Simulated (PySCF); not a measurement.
# C5H7LiNSe: the cost of one run

Programs: tblite 0.8.0 and PySCF 2.14.0. All values are calculated, for the isolated system unless a continuum is named. Atoms count from 0, parts from 1.

## (1) The system as given

15 atoms, charge 1, multiplicity 1; geometry: GFN2-xTB. Parts: 1 = atom 0, `[Li+]`, charge 1; 2 = atoms 1–2, `[SeH-]`, charge -1; 3 = atoms 3–14, `c1cc[nH+]cc1`, charge 1.

## (2) NMR shieldings: PBE0/pcSseg-1

The job: settings as JSON, then the geometry in Å.

```
{"job": {"kind": "nmr", "xc": "PBE0", "basis": "pcSseg-1", "pop": false, "iso": false}, "charge": 1, "multiplicity": 1, "parts": [{"atoms": "0-0", "charge": 1, "multiplicity": 1}, {"atoms": "1-2", "charge": -1, "multiplicity": 1}, {"atoms": "3-14", "charge": 1, "multiplicity": 1}]}
Li    -1.843960     0.996720     0.315290
Se    -0.161700     0.149240     1.659490
H      0.678390    -0.645430     0.849240
C      3.264030    -1.022730     6.482160
C      2.413760    -1.987810     5.954560
C      1.640580    -1.666970     4.855020
N      1.716780    -0.452560     4.314450
C      2.522660     0.492820     4.793340
C      3.318590     0.235270     5.893100
H      3.876150    -1.248400     7.342020
H      2.353990    -2.972000     6.390590
H      0.958120    -2.367840     4.397330
H      1.121470    -0.236420     3.485790
H      2.519890     1.447410     4.288490
H      3.966990     1.003620     6.282140
```

Method: GIAO PBE0/pcSseg-1 NMR shielding, non-relativistic, gas phase.

On the command line:

```console
> OMP_NUM_THREADS=1 python cluster_run.py task.json out
```

The driver reads the jobs from task.json and runs them one after another.

Q: Estimate the wall time and peak memory of this first job on 1 thread of AMD EPYC 7B13, shared host.

About 23 s, with a peak of 0.79 GiB.
